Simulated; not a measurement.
# GaBHCl (triplet): relaxing a cheap start

Program: an electronic-structure code, Gaussian basis. Level of theory: UKS PBE0/def2-TZVP. These are calculated values, not measurements.

### Step 1. The system as given

4 atoms, charge 0, spin multiplicity 3.

Atoms are counted from 1 here; the program's logs count them from 0.

Bond lengths: Cl1–B2 1.833 Å, Cl1–Ga3 2.534 Å, B2–Ga3 2.108 Å, B2–H4 1.163 Å. Angles: B2–Cl1–Ga3 54.9°, Cl1–B2–Ga3 79.7°, Cl1–B2–H4 122.7°, Ga3–B2–H4 157.6°, Cl1–Ga3–B2 45.4°.

As a file:

```
atom    x (Å)    y (Å)    z (Å)
 Cl1  -1.6199  -0.0567  -0.0015
  B2  -0.4724   1.3721   0.0146
 Ga3   0.9091  -0.2197  -0.0019
  H4  -0.8418   2.4745   0.0263
```

The start was built by rule and, where that kept it together, relaxed with GFN2-xTB. Sticks and bond lists go by distance. No spin-orbit coupling is included. 

### Step 2. The run

The input, in.yaml:

```yaml
crystal:
  periodic: [false, false, false]
  atoms:
    - {symbol: Cl, position_ang: [-1.619858, -0.056681, -0.001505]}
    - {symbol: B, position_ang: [-0.472380, 1.372133, 0.014571]}
    - {symbol: Ga, position_ang: [0.909087, -0.219708, -0.001874]}
    - {symbol: H, position_ang: [-0.841823, 2.474453, 0.026283]}
basis:
  gaussian: {orbitals: def2-TZVP}
magnetization: {spin_polarized: true, initial_magnetization: 2}
hamiltonian: {xc: pbe0}
relax: {f_tol: 0.004, max_steps: 80}
```

Started as:

```
$ dft run in.yaml --threads 1 --pin off --events-out ev --progress --plain --max-ram 2176MiB
```

What time and memory should one allow on 1 thread of AMD EPYC 9R45, shared host?

About 31 s, with a peak of 0.33 GiB.
